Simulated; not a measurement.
# TaWSe4: the cost of one run

Computed with an electronic-structure code (DFT PBE, scalar-relativistic, plane waves, PAW, unless a step names another level, unless a step's input says otherwise).

1 further run of the same task is left out (set aside as unsound or not needed).

## 1. The starting structure

Symmetry: P-6m2, No. 187, hexagonal system. The conventional cell has a = 3.398 Å, b = 3.398 Å, c = 14.671 Å, α = 90.00°, β = 90.00°, γ = 120.00°. Ta (site symmetry -6m2) is surrounded by 6 Se at 2.60 Å. W (site symmetry -6m2) is surrounded by 6 Se at 2.56 Å. Around Se (site symmetry 3m) lie 3 Ta at 2.60 Å. Se (site symmetry 3m) has 3 W at 2.56 Å as nearest neighbours.

As a file:

```cif
data_structure
_symmetry_space_group_name_H-M 'P 1'
_symmetry_Int_Tables_number 1
_cell_length_a 3.3985
_cell_length_b 3.3985
_cell_length_c 14.6712
_cell_angle_alpha 90.000
_cell_angle_beta 90.000
_cell_angle_gamma 120.000
_cell_volume 146.75
loop_
_atom_site_label
_atom_site_type_symbol
_atom_site_fract_x
_atom_site_fract_y
_atom_site_fract_z
_atom_site_occupancy
Ta1 Ta 0.33333 0.66667 0.50000 1
W1 W 0.33333 0.66667 0.00000 1
Se1 Se 0.00000 0.00000 0.61584 1
Se2 Se 0.66667 0.33333 0.88754 1
Se3 Se 0.66667 0.33333 0.11246 1
Se4 Se 0.00000 0.00000 0.38416 1
```

It is the end of an earlier relaxation with the same method, from a distorted copy of a database structure. At a tolerance of 0.05 Å it has space group P-6m2 (No. 187); it has 24.46 Å³/atom, an uncorrected energy of -0.68 eV/atom over the elements and, on its mesh, gap none (metal).

## 2. Level of theory: r2SCAN

input.yaml

```yaml
crystal:
  lattice:
    - [3.398495336, 0.0, 0.0]
    - [-1.699247668, 2.9431832956, 0.0]
    - [0.0, 0.0, 14.6712008623]
  atoms:
    - { symbol: Ta, position: [0.3333333333, 0.6666666667, 0.5] }
    - { symbol: W, position: [0.3333333333, 0.6666666667, 0.0] }
    - { symbol: Se, position: [0.0, 0.0, 0.6158399713] }
    - { symbol: Se, position: [0.6666666667, 0.3333333333, 0.8875355368] }
    - { symbol: Se, position: [0.6666666667, 0.3333333333, 0.1124644632] }
    - { symbol: Se, position: [0.0, 0.0, 0.3841600287] }
basis:
  ecutwfc: 500
kpoints:
  mp_grid: { grid: [12, 12, 4] }
  band_path:
    path:
      - [[0.0, 0.0, 0.0], [0.5, 0.0, 0.0], [0.33333333, 0.33333333, 0.0], [0.0, 0.0, 0.0], [0.0, 0.0, 0.5], [0.5, 0.0, 0.5], [0.33333333, 0.33333333, 0.5], [0.0, 0.0, 0.5]]
      - [[0.5, 0.0, 0.5], [0.5, 0.0, 0.0]]
      - [[0.33333333, 0.33333333, 0.5], [0.33333333, 0.33333333, 0.0]]
    npoints: 14
hamiltonian:
  xc: r2scan
scf:
  occupations: { method: gaussian, width: 0.1 }
  n_extra_bands: 15
output:
  forces: true
  stress: true
  eigenvalues: true
  populations: true
  dos: { projected: true, de: 0.02, nscf_kmesh: { grid: [15, 15, 5] } }
  bader: true
  write_density: true
  write_potential: true
  elf: true
  volumetric_format: npy
```

Run with:

```
> dft run input.yaml --threads 1 --pin off --max-ram 2560MiB --backend cpu --events-out ev --progress --plain --runs-dir out
```

**Question.** How long does this run take on 1 thread of Arm Neoverse N1, shared host, and how much memory does it need?

About 11 min, with a peak of 1.3 GiB.
